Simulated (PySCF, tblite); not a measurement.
# C₄H₇NSeSi: geometry, infrared bands and NMR shifts

Wanted: the infrared bands and NMR shifts of C₄H₇NSeSi (`C[Se]/C=C\[SiH2]C#N`), by calculation.

Programs: tblite 0.8.0 and PySCF 2.14.0, with density-fitted response routines of our own. Each step states its level of theory. These are calculated values for one molecule in the gas phase, unless marked as measured. Atoms are numbered from 0 throughout.

### 1 The molecule as given

14 atoms, charge 0, multiplicity 1; geometry from: force field or distance geometry start.

Bonds of the start (Å): C0–Se1 1.96, Se1–C2 1.93, C2–C3 1.33, C3–Si4 1.86, Si4–C5 1.83, C5–N6 1.15, C0–H7 1.11, C0–H8 1.11, C0–H9 1.12, C2–H10 1.08, C3–H11 1.09, Si4–H12 1.47, Si4–H13 1.46.

### 2 Relaxing the molecule with GFN2-xTB

Job settings and geometry (Å):

```
{"job": {"kind": "relax", "xc": "GFN2-xTB", "basis": "xTB"}, "charge": 0, "multiplicity": 1}
C      2.222900    -0.478100    -0.824000
Se     0.638600     0.276600    -1.705600
C      0.270600     1.384900    -0.163200
C     -0.552100     1.037600     0.828700
Si    -1.455200    -0.589200     0.931700
C     -2.645100    -0.706200    -0.448900
N     -3.394200    -0.777100    -1.323800
H      2.943900     0.339600    -0.591100
H      2.697600    -1.215100    -1.499300
H      1.914000    -0.984900     0.121900
H      0.738900     2.359000    -0.129800
H     -0.700600     1.716400     1.664200
H     -0.500400    -1.697800     0.856800
H     -2.179700    -0.665900     2.195500
```

Started as:

```console
$ OMP_NUM_THREADS=1 python probes_run.py task.json out
```

The driver reads the jobs from task.json and runs them one after another.

Standard output:

```text
step      E/eV     max force
  0    -540.08221    1.966
  1    -540.06389    4.844
  2    -540.15295    0.939
  3    -540.16226    0.716
  4    -540.17125    0.286
  5    -540.17964    0.206
  6    -540.18195    0.156
  7    -540.18391    0.102
  8    -540.18533    0.088
  9    -540.18685    0.098
 10    -540.18830    0.152
 11    -540.18981    0.171
 12    -540.19100    0.125
 13    -540.19172    0.063
 14    -540.19216    0.058
 15    -540.19270    0.083
 16    -540.19346    0.101
 17    -540.19424    0.083
 18    -540.19476    0.050
 19    -540.19508    0.041
 20    -540.19535    0.047
 21    -540.19564    0.049
 22    -540.19592    0.043
 23    -540.19618    0.043
 24    -540.19649    0.069
 25    -540.19690    0.077
 26    -540.19740    0.064
 27    -540.19790    0.061
 28    -540.19836    0.063
 29    -540.19885    0.071
 30    -540.19940    0.080
 31    -540.20000    0.067
 32    -540.20059    0.050
 33    -540.20114    0.057
 34    -540.20169    0.067
 35    -540.20227    0.059
 36    -540.20285    0.063
 37    -540.20341    0.062
 38    -540.20400    0.073
 39    -540.20464    0.092
 40    -540.20538    0.092
 41    -540.20620    0.077
 42    -540.20710    0.085
 43    -540.20820    0.112
 44    -540.20979    0.154
 45    -540.21219    0.195
 46    -540.21545    0.212
 47    -540.21801    0.316
 48    -540.21118    0.506
 49    -540.22586    0.214
 50    -540.22929    0.207
 51    -540.24238    0.375
 52    -540.25217    0.438
 53    -540.26601    0.682
 54    -540.29144    0.401
 55    -540.31146    0.503
 56    -540.31600    0.448
 57    -540.31599    0.758
 58    -540.33045    0.147
 59    -540.33492    0.186
 60    -540.34195    0.236
 61    -540.34589    0.174
 62    -540.34788    0.113
 63    -540.34931    0.101
 64    -540.35059    0.089
 65    -540.35178    0.083
 66    -540.35341    0.097
 67    -540.35494    0.098
 68    -540.35608    0.089
 69    -540.35691    0.085
 70    -540.35785    0.083
 71    -540.35910    0.095
 72    -540.36055    0.084
 73    -540.36164    0.099
 74    -540.36245    0.079
 75    -540.36307    0.069
 76    -540.36367    0.045
 77    -540.36418    0.045
 78    -540.36484    0.068
 79    -540.36553    0.057
 80    -540.36615    0.064
 81    -540.36662    0.051
 82    -540.36703    0.068
 83    -540.36756    0.082
 84    -540.36841    0.082
 85    -540.36960    0.100
 86    -540.37040    0.199
 87    -540.37197    0.155
 88    -540.37288    0.083
 89    -540.37358    0.049
 90    -540.37425    0.064
 91    -540.37509    0.088
 92    -540.37600    0.080
 93    -540.37660    0.051
 94    -540.37675    0.096
 95    -540.37697    0.040
 96    -540.37709    0.031
 97    -540.37752    0.030
 98    -540.37774    0.037
 99    -540.37797    0.034
100    -540.37814    0.032
101    -540.37841    0.046
102    -540.37882    0.057
103    -540.37942    0.056
104    -540.38007    0.059
105    -540.38066    0.066
106    -540.38106    0.097
107    -540.38136    0.065
108    -540.38139    0.129
109    -540.38198    0.049
110    -540.38223    0.046
111    -540.38268    0.047
112    -540.38303    0.067
113    -540.38359    0.079
114    -540.38419    0.083
115    -540.38472    0.067
116    -540.38501    0.051
117    -540.38528    0.031
118    -540.38542    0.032
119    -540.38551    0.025
120    -540.38560    0.022
121    -540.38567    0.018
122    -540.38571    0.014
123    -540.38573    0.010
124    -540.38575    0.012
125    -540.38576    0.007
```

Step by step: (not every step is listed) (the energy doesn't fall at every step)

```tsv
step	energy from step 0 (eV)	largest force (eV/Å)
0	0.0000	1.9655
1	0.0183	4.8437
2	-0.0707	0.9395
3	-0.0800	0.7160
4	-0.0890	0.2858
5	-0.0974	0.2058
6	-0.0997	0.1559
7	-0.1017	0.1022
8	-0.1031	0.0880
19	-0.1129	0.0406
30	-0.1172	0.0803
41	-0.1240	0.0772
52	-0.1700	0.4381
63	-0.2671	0.1010
74	-0.2802	0.0786
85	-0.2874	0.1003
96	-0.2949	0.0307
107	-0.2991	0.0647
118	-0.3032	0.0323
120	-0.3034	0.0224
121	-0.3035	0.0182
122	-0.3035	0.0141
123	-0.3035	0.0103
124	-0.3035	0.0121
125	-0.3035	0.0067
```

Close pairs (by a distance rule), those that changed most:

```tsv
bond	before (Å)	after (Å)	change (Å)
Si4–C5	1.826	1.873	+0.046
Se1–C2	1.935	1.890	-0.044
C0–H9	1.117	1.088	-0.029
C0–H7	1.115	1.087	-0.027
C0–H8	1.107	1.087	-0.020
C3–Si4	1.864	1.877	+0.014
C0–Se1	1.964	1.953	-0.010
C5–N6	1.154	1.145	-0.009
```

The end geometry stands in the next job.

### 3 Infrared spectrum with GFN2-xTB

Job settings and geometry (Å):

```
{"job": {"kind": "ir", "xc": "GFN2-xTB", "basis": "xTB"}, "charge": 0, "multiplicity": 1}
C      2.675927    -0.174662    -1.258703
Se     0.976705    -0.860098    -0.581256
C      0.463664     0.674031     0.396448
C     -0.681210     0.810695     1.063133
Si    -2.025186    -0.497211     1.142802
C     -2.846680    -0.511767    -0.540026
N     -3.344516    -0.502957    -1.571569
H      2.489478     0.691603    -1.888984
H      3.130910    -0.967482    -1.846228
H      3.323432     0.085442    -0.424498
H      1.213411     1.456774     0.366663
H     -0.840381     1.745667     1.585887
H     -1.485017    -1.843695     1.357395
H     -3.051215    -0.106812     2.112054
```

Standard output:

```text
mode    cm-1     km/mol
  1      -4.1      1.45
  2      36.6      2.50
  3      88.5      2.86
  4     107.1      4.95
  5     125.6      0.64
  6     177.3      0.56
  7     256.3      9.60
  8     295.4      1.42
  9     353.9      7.42
 10     403.5     14.33
 11     512.8     78.24
 12     570.7     18.05
 13     572.9      9.64
 14     591.2     44.71
 15     614.7      8.82
 16     650.6     22.19
 17     699.1    239.20
 18     747.9    235.68
 19     784.6    106.15
 20     871.4      4.94
 21     873.9     21.00
 22     883.2      5.29
 23    1147.3     15.10
 24    1265.8     30.49
 25    1285.4      7.56
 26    1430.4      9.66
 27    1436.3      5.41
 28    1580.8    218.55
 29    2231.4    202.22
 30    2255.4    339.56
 31    2353.0     27.98
 32    2998.6     13.50
 33    3003.0     12.67
 34    3013.6     11.52
 35    3032.6      5.59
 36    3034.5     32.79
```

Which atoms move in the most intense modes:

```tsv
cm⁻¹	km/mol	atoms
513	78.2	H13 21 %, H12 17 %, C3 16 %, Si4 15 %
591	44.7	C2 44 %, Si4 20 %
699	239.2	H12 33 %, H13 28 %, C3 10 %
748	235.7	H12 44 %, H13 44 %
785	106.2	C3 37 %, Si4 30 %, H11 12 %
1581	218.6	C3 52 %, C2 45 %
2231	202.2	H12 97 %
2255	339.6	H13 97 %
```

### 4 Nuclear shieldings: PBE0/pcSseg-1

Same as in step 3 but for these lines:

```diff
@@ -1,2 +1,2 @@
-{"job": {"kind": "ir", "xc": "GFN2-xTB", "basis": "xTB"}, "charge": 0, "multiplicity": 1}
+{"job": {"kind": "nmr", "xc": "PBE0", "basis": "pcSseg-1"}, "charge": 0, "multiplicity": 1}
 C      2.675927    -0.174662    -1.258703
```

Method: GIAO PBE0/pcSseg-1 NMR shielding, non-relativistic, gas phase.

Standard output:

```text
coarse grid: 56888 points
cycle   1  E = -2901.3817020780  dE = -3.999e-01  |g| = 7.979e-01  |ddm| = 3.633e+00
cycle   2  E = -2901.2844712853  dE =  9.723e-02  |g| = 8.992e-01  |ddm| = 9.140e-01
cycle   3  E = -2901.4058870735  dE = -1.214e-01  |g| = 4.235e-01  |ddm| = 7.586e-01
cycle   4  E = -2901.4428040658  dE = -3.692e-02  |g| = 9.246e-02  |ddm| = 2.448e-01
cycle   5  E = -2901.4443207525  dE = -1.517e-03  |g| = 3.094e-02  |ddm| = 1.025e-01
cycle   6  E = -2901.4446009871  dE = -2.802e-04  |g| = 6.368e-03  |ddm| = 3.849e-02
cycle   7  E = -2901.4446093912  dE = -8.404e-06  |g| = 2.897e-03  |ddm| = 7.745e-03
final grid: 118432 points
cycle   8  E = -2901.4446134625  dE =  3.659e-06  |g| = 4.786e-03  |ddm| = 7.293e-03
cycle   9  E = -2901.4446024210  dE =  1.104e-05  |g| = 8.171e-03  |ddm| = 1.105e-02
cycle  10  E = -2901.4446194539  dE = -1.703e-05  |g| = 5.438e-04  |ddm| = 6.699e-03
cycle  11  E = -2901.4446195373  dE = -8.344e-08  |g| = 9.655e-05  |ddm| = 5.999e-04
cycle  12  E = -2901.4446195385  dE = -1.215e-09  |g| = 3.825e-05  |ddm| = 7.037e-05
cycle  13  E = -2901.4446195388  dE = -3.156e-10  |g| = 4.438e-06  |ddm| = 2.254e-05
converged SCF energy = -2901.4446195388

GIAO shielding tensors (ppm)
atom      isotropic    diamagn.    paramagn.     s11        s22        s33       span
  0 C      170.033     248.664     -78.631    148.276    171.522    190.303     42.027
  1 Se    1514.020    3001.584   -1487.564   1047.216   1515.404   1979.440    932.224
  2 C       14.670     257.143    -242.474    -96.927     14.782    126.155    223.082
  3 C       69.991     259.755    -189.764    -34.940     73.866    171.047    205.987
  4 Si     436.388     879.248    -442.860    411.712    430.236    467.217     55.504
  5 C       64.814     262.411    -197.597    -49.771    -43.280    287.493    337.264
  6 N      -94.764     337.981    -432.746   -302.787   -282.516    301.011    603.798
  7 H       29.080      30.209      -1.129     22.959     26.961     37.320     14.361
  8 H       29.776      28.818       0.958     24.126     26.618     38.585     14.459
  9 H       29.208      29.578      -0.371     23.243     26.881     37.498     14.255
 10 H       23.984      33.380      -9.396     20.994     21.746     29.211      8.216
 11 H       25.715      31.003      -5.288     23.393     24.742     29.011      5.618
 12 H       27.037      28.579      -1.542     23.982     26.435     30.694      6.712
 13 H       27.199      26.681       0.518     23.756     25.097     32.742      8.987
```

Run time: 54 s. Hardware: 1 thread of Arm Neoverse N1, shared host; peak memory 0.77 GiB.

Shifts follow as δ = σ(reference) − σ, with reference shieldings (ppm) from runs at the same level and on the same kind of geometry: 1H TMS 31.72, 13C TMS 186.9, 29Si TMS 349.2, 15N NH3 267.7, 77Se Me2Se 1758. The references are single molecules in the gas phase, so shifts against H2O, NH3, PH3, H3PO4 or CFCl3 are not on the usual liquid scales and can be off by tens of ppm. Atoms listed in one row are averaged.

```tsv
atoms	environment	σ (ppm)	δ (ppm)
C2	alkene CH	14.7	172.3
C5	nitrile carbon	64.8	122.1
C3	alkene CH	70.0	116.9
C0	methyl carbon bonded to Se	170.0	16.9
H10	hydrogen on an alkene CH	23.98	7.73
H11	hydrogen on an alkene CH	25.72	6.00
H12, H13	hydrogen on a silicon bonded to 2 C	27.12	4.60
H7, H8, H9	hydrogen on a methyl carbon bonded to Se	29.35	2.36
Se1	selenium bonded to 2 C	1514	244
Si4	silicon bonded to 2 C, 2 H	436.4	-87.2
N6	nitrile nitrogen	-94.8	362.5
```

Charges from the same density, by scheme (e):

```tsv
atoms	Mulliken	IAO	Hirshfeld	ESP fit
C0	-0.35	-0.54	-0.13	-0.54
Se1	-0.05	0.23	0.10	0.02
C2	-0.16	-0.24	-0.06	-0.23
C3	-0.44	-0.48	-0.17	-0.34
Si4	0.75	0.75	0.37	0.47
C5	-0.19	-0.16	-0.04	0.17
N6	-0.21	-0.20	-0.20	-0.39
```

Mayer bond orders: C0–Se1 1.03, Se1–C2 1.09, C2–C3 1.84, C3–Si4 0.91, Si4–C5 0.81, C5–N6 2.94.

### 5 Summary of results

| quantity | value |
| --- | --- |
| strongest single infrared mode (GFN2-xTB) | 2255 cm⁻¹, 340 km/mol |
| zero-point energy (GFN2-xTB) | 57.6 kcal/mol |
| 13C shifts against TMS (PBE0/pcSseg-1) | 172.3, 122.1, 116.9, 16.9 ppm |
| 1H shifts against TMS (PBE0/pcSseg-1, means over atoms taken as alike) | 7.73, 6.00, 4.60, 2.36 ppm |
| 77Se shifts against Me2Se (PBE0/pcSseg-1) | 244 ppm |
| 29Si shifts against TMS (PBE0/pcSseg-1) | -87.2 ppm |
| 15N shifts against NH3 (PBE0/pcSseg-1) | 362.5 ppm |

In words: Over 125 steps the energy fell by 0.304 eV; of the close pairs, Si4–C5 changed most, 1.826 to 1.873 Å. The lowest mode is slightly imaginary (4i cm⁻¹), a soft motion within the noise of the Hessian, so the minimum is not strictly shown. The strongest single mode, at 2255 cm⁻¹, moves mainly H13. Unscaled tight-binding wavenumbers are off by several per cent, some by more. Its intensities can rank the bands wrongly. At PBE0/pcSseg-1: Shielding is most anisotropic at Se1 (span 932 ppm, paramagnetic term -1488 ppm). Spin-orbit coupling is left out, which matters for shieldings and couplings at and beside the heavy atoms.
